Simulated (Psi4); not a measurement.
# CH3F3Si (SMILES C[Si](F)(F)F): r2SCAN/6-31G(d) (spherical functions)

What is the vertical ionisation energy of CH3F3Si at r2SCAN/6-31G* (spherical functions)? 

The calculation is run with Psi4 1.11.

1 further run of the same task is left out (set aside as unsound or not needed).

## Step 1: Starting point

CH3F3Si has 8 atoms, charge 0, and is taken as a singlet. SMILES: `C[Si](F)(F)F`. Geometry: relaxed at PBE0-D4/def2-TZVP.

Bond lengths: C1–Si2 1.828 Å, Si2–F3 1.579 Å, Si2–F4 1.579 Å, Si2–F5 1.579 Å, C1–H6 1.092 Å, C1–H7 1.092 Å, C1–H8 1.092 Å. Some angles: C1–Si2–F3 111.8°, C1–Si2–F4 111.8°, C1–Si2–F5 111.8°, F3–Si2–F4 107.1°, F3–Si2–F5 107.1°, F4–Si2–F5 107.1°, Si2–C1–H6 110.5°, Si2–C1–H7 110.5°, Si2–C1–H8 110.5°, H6–C1–H7 108.4°.

## Step 2: Energy and gradient at r2SCAN/6-31G(d) (spherical functions)

File input.dat:

```
memory 1.6 GB

molecule {
  C
  Si 1 R2
  F 2 R3 1 A3
  F 2 R4 3 A4 1 D4
  F 2 R5 3 A5 4 D5
  H 1 R6 2 A6 5 D6
  H 1 R7 6 A7 2 D7
  H 1 R8 7 A8 6 D8

  R2 = 1.827746
  R3 = 1.578835
  A3 = 111.75967
  R4 = 1.578877
  A4 = 107.09199
  D4 = -122.69471
  R5 = 1.578799
  A5 = 107.09501
  D5 = -114.60457
  R6 = 1.091836
  A6 = 110.50576
  D6 = 179.89983
  R7 = 1.091818
  A7 = 108.41558
  D7 = -121.23316
  R8 = 1.091775
  A8 = 108.42554
  D8 = 117.51919
  symmetry c1
  no_reorient
  no_com
}

set globals {
  basis                6-31G*
  puream               true
  e_convergence        1e-09
  d_convergence        1e-08
  scf_type             pk
  dft_radial_points    99
  dft_spherical_points 590
}

e, wfn = gradient("r2scan", return_wfn=True)
oeprop(wfn, "MAYER_INDICES", "LOWDIN_CHARGES", "WIBERG_LOWDIN_INDICES", title="R2SCAN")
print_variables()
```

Run with:

```console
psi4 -i input.dat -o output.dat -n 1
```

output.dat:

```text
[...]
  Running in c1 symmetry.
[...]
  Nuclear repulsion =  263.834405168248509
[...]
  Multiplicity = 1
[...]
  Nalpha       = 25
  Nbeta        = 25
[...]
    Number of basis functions: 80
[...]
   @RKS iter   1:  -628.67993321277277   -3.35582e-01   9.97684e-03 DIIS/ADIIS
[...]
   @RKS iter  11:  -628.94296900952645   -1.81899e-12   9.48189e-10 DIIS
[...]
    Orbital Energies [Eh]
    ---------------------
    Doubly Occupied:
       1A    -65.927740     2A    -24.502917     3A    -24.502884
       4A    -24.502868     5A    -10.047380     6A     -5.294445
       7A     -3.637917     8A     -3.637916     9A     -3.633847
      10A     -1.175671    11A     -1.148851    12A     -1.148826
      13A     -0.697153    14A     -0.527257    15A     -0.463023
      16A     -0.463012    17A     -0.436253    18A     -0.407447
      19A     -0.407442    20A     -0.404379    21A     -0.404365
      22A     -0.374369    23A     -0.374355    24A     -0.366139
      25A     -0.330666
[...]
  @RKS Final Energy:  -628.94296900952645
   => Energetics <=
    Nuclear Repulsion Energy =            263.8344051682485087
    One-Electron Energy =               -1398.0414122739139202
    Two-Electron Energy =                 564.2048389676465376
    DFT Exchange-Correlation Energy =     -58.9408008715075198
    Empirical Dispersion Energy =           0.0000000000000000
    VV10 Nonlocal Energy =                  0.0000000000000000
    Total Energy =                       -628.9429690095264505
[...]
 Multipole Moments:
 ------------------------------------------------------------------------------------
     Multipole            Electronic (a.u.)      Nuclear  (a.u.)        Total (a.u.)
 ------------------------------------------------------------------------------------
 L = 1.  Multiply by 2.5417464519 to convert [e a0] to [Debye]
 Dipole X            :          0.0000392           -0.0002503           -0.0002111
 Dipole Y            :          0.0001939           -0.0002747           -0.0000808
 Dipole Z            :          6.9772425           -7.8720238           -0.8947813
 Magnitude           :                                                    0.8947814
[...]
  -Total Gradient:
     Atom            X                  Y                   Z
    ------   -----------------  -----------------  -----------------
       1       -0.000002269887     0.000048880622    -0.000208158599
       2       -0.000063351191    -0.000002829397     0.007499865976
       3        0.000020189667     0.012647520634    -0.004421095617
       4       -0.010902302868    -0.006287701919    -0.004417295866
       5        0.010904515799    -0.006319157816    -0.004379136468
       6       -0.001787888046     0.001022130529     0.001894100920
       7        0.001797132494     0.001028501129     0.001909208937
       8        0.000002215560    -0.002092821167     0.001914970038
[...]
```

Run time: 34 s. Hardware: 1 thread of Intel Xeon Platinum 8488C (Sapphire Rapids), shared host; peak memory 1 GiB.

## Step 3: The doublet cation: the energy at U-r2SCAN/6-31G(d) (spherical functions)

File ch3f3si.dat:

```
memory 1600 mb

molecule {
  1 2
  C     -0.805300    -0.182700     0.524000
  Si     0.702800     0.141500    -0.456400
  F      1.973400    -0.547200     0.179200
  F      0.569400    -0.403000    -1.932400
  F      1.014000     1.686000    -0.557800
  H     -1.002200    -1.255200     0.579500
  H     -0.690300     0.199900     1.540100
  H     -1.669800     0.303700     0.067900
  units angstrom
  symmetry c1
}

set basis 6-31G*
set reference uks
set puream true
set e_convergence 1e-09
set d_convergence 1e-08
set scf_type pk
set dft_radial_points 99
set dft_spherical_points 590
set maxiter 200

e_tot, wfn = energy("r2scan", return_wfn=True)
oeprop(wfn, "QUADRUPOLE", "LOWDIN_CHARGES", "MULLIKEN_CHARGES")
print_variables()
```

Run with:

```console
psi4 -i ch3f3si.dat -o ch3f3si.out -n 1
```

ch3f3si.out (excerpt; [...] marks lines left out):

```text
[...]
  Running in c1 symmetry.
[...]
  Nuclear repulsion =  263.834403530790382
[...]
  Multiplicity = 2
[...]
  Nalpha       = 25
  Nbeta        = 24
[...]
    Number of basis functions: 80
[...]
   @UKS iter   1:  -628.23750434242322    1.06848e-01   7.84465e-03 ADIIS/DIIS
[...]
   @UKS iter  14:  -628.48430444397036   -5.68434e-12   6.52786e-09 DIIS
[...]
   @S^2 Observed:                7.540591212E-01
[...]
  @UKS Final Energy:  -628.48430444397036
   => Energetics <=
    Nuclear Repulsion Energy =            263.8344035307903823
    One-Electron Energy =               -1384.5668408181236373
    Two-Electron Energy =                 550.7594677098661577
    DFT Exchange-Correlation Energy =     -58.5113348665034252
    Empirical Dispersion Energy =           0.0000000000000000
    VV10 Nonlocal Energy =                  0.0000000000000000
    Total Energy =                       -628.4843044439703590
[...]
 Multipole Moments:
 ------------------------------------------------------------------------------------
     Multipole            Electronic (a.u.)      Nuclear  (a.u.)        Total (a.u.)
 ------------------------------------------------------------------------------------
 L = 1.  Multiply by 2.5417464519 to convert [e a0] to [Debye]
 Dipole X            :          4.4881298           -6.4951306           -2.0070008
 Dipole Y            :          0.9648288           -1.3962588           -0.4314301
 Dipole Z            :         -2.9179476            4.2228542            1.3049066
 Magnitude           :                                                    2.4324813
 L = 2.  Multiply by 1.3450342976 to convert [e a0^2] to [Debye ang]
 Quadrupole XX       :       -157.8015790          142.4033796          -15.3981995
 Quadrupole XY       :         -5.6632701            7.1208686            1.4575984
[...]
  Mulliken Charges: (a.u.)
   Center  Symbol    Alpha    Beta     Spin     Total
       1     C     3.62742  3.12745  0.49997 -0.75486
       2    SI     6.32237  6.21443  0.10794  1.46320
       3     F     4.69599  4.56394  0.13205 -0.25993
       4     F     4.69602  4.56387  0.13215 -0.25990
       5     F     4.69598  4.56395  0.13203 -0.25993
       6     H     0.32073  0.32213 -0.00139  0.35714
       7     H     0.32075  0.32211 -0.00136  0.35714
       8     H     0.32074  0.32212 -0.00138  0.35714
   Total alpha = 25.00000, Total beta = 24.00000, Total charge =  1.00000
[...]
```

Run time: 52 s. Hardware: 1 thread of Intel Xeon Platinum 8488C (Sapphire Rapids), shared host; peak memory 1 GiB.

## Step 4: Outcome

At r2SCAN/6-31G* (spherical functions):

```
                                          quantity          value
                     singlet CH3F3Si: total energy  -628.94297 Eh
                    singlet CH3F3Si: dipole moment         2.27 D
                      singlet CH3F3Si: HOMO energy       -9.00 eV
                      singlet CH3F3Si: LUMO energy        1.39 eV
                    singlet CH3F3Si: HOMO–LUMO gap       10.39 eV
         singlet CH3F3Si: largest force on an atom     0.689 eV/Å
                      doublet cation: total energy  -628.48430 Eh
doublet cation: HOMO energy (highest over α and β)      -16.59 eV
 doublet cation: LUMO energy (lowest over α and β)      -15.82 eV
                              doublet cation: ⟨S²⟩          0.754
vertical ionisation energy (to the doublet cation)      12.481 eV
```

**Reading.** The vertical ionisation energy comes to 12.48 eV (288 kcal/mol). The largest force (singlet CH3F3Si) is 0.69 eV/Å: the shape isn't a stationary point for this species at this level. −ε(HOMO) before ionisation, 9.00 eV, is 3.48 eV below this ionisation energy. Mulliken charges (doublet cation) run from -0.75 on C1 to +1.46 on Si2; they depend strongly on the basis.
